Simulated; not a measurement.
This script for a search for lower mean-field states of AlSb with the program, Python API holds a mistake.

Script `states_alsb.py`:
```python
"""Restricted and unrestricted solutions of AlSb, stretched and not."""

import dft as az
import numpy as np

geometry_ang = [
    ("Al", [0.0, 0.0, 0.0]),
    ("Sb", [0.0, 0.0, 2.56]),
]
geometry = az.Crystal.molecule()
for symbol, xyz in geometry_ang:
    geometry = geometry.atom(symbol, xyz)
symbols = [site.symbol for site in geometry.cartesian_sites]

start = np.array([site.position_ang for site in geometry.cartesian_sites])
for factor in [1.0, 1.25, 1.6]:
    xyz = (start - start.mean(axis=0)) * factor
    scaled = az.Crystal.molecule()
    for symbol, place in zip(symbols, xyz):
        scaled = scaled.atom(symbol, place.tolist())
    model = (
        scaled.calculation()
        .basis(gaussian="def2-TZVP")
        .functional("B3LYP")
        .charge(0.5)
        .spin("collinear", total=2)
    )
    for search in ("off", "standard"):
        try:
            rep = model.scf(lower_state_search=search).run().report
        except az.DftError as error:
            print(f"x{factor} search {search}: {type(error).__name__}")
            continue
        state = rep["mean_field"]["state"]
        print(f"all distances x{factor}, search {search:8s} E = {rep['free_energy_ev']:.5f} eV  <S^2> = {abs(state['spin_squared']):.3f}  other states met: {len(rep['mean_field']['others'])}")
```

```console
$ python states_alsb.py
x1.0 search off: RefusalError
x1.0 search standard: RefusalError
x1.25 search off: RefusalError
x1.25 search standard: RefusalError
x1.6 search off: RefusalError
x1.6 search standard: RefusalError
```

What is wrong, and how is it mended?

The fault: a molecule's charge must be whole. The change:

```diff
--- before
+++ after
@@ -24,3 +24,2 @@
         .functional("B3LYP")
-        .charge(0.5)
         .spin("collinear", total=2)
```

With that change:

```console
$ python states_alsb.py
all distances x1.0, search off      E = -13136.24815 eV  <S^2> = 2.009  other states met: 0
all distances x1.0, search standard E = -13136.24815 eV  <S^2> = 2.009  other states met: 8
all distances x1.25, search off      E = -13136.03596 eV  <S^2> = 2.009  other states met: 0
all distances x1.25, search standard E = -13136.03596 eV  <S^2> = 2.009  other states met: 5
all distances x1.6, search off      E = -13135.07316 eV  <S^2> = 2.281  other states met: 0
all distances x1.6, search standard E = -13135.07316 eV  <S^2> = 2.281  other states met: 7
```

Reading the output:
- Total energies depend on the basis set; only differences at equal settings carry meaning.
- The count of other states can hold repeated and symmetry-equivalent ends of the search; scaling all distances is a test, and for more than two atoms no physical path.
- def2 sets replace the cores of elements past krypton by effective core potentials.
- The species is open-shell (spin multiplicity 3).
- The expectation value of S² is noticeably off S(S+1) in at least one run, so that state is spin-contaminated.
- b3lyp holds the VWN-RPA fit, as in Gaussian; the form of ORCA and Turbomole is b3lyp5.
- The spin state was assumed, and another may lie lower.
- Finished in 32 s on 1 thread of Arm Neoverse V1, on a shared host, peak memory 0.31 GiB.

(Lines on the test bed's own set-up are left out of the output.)
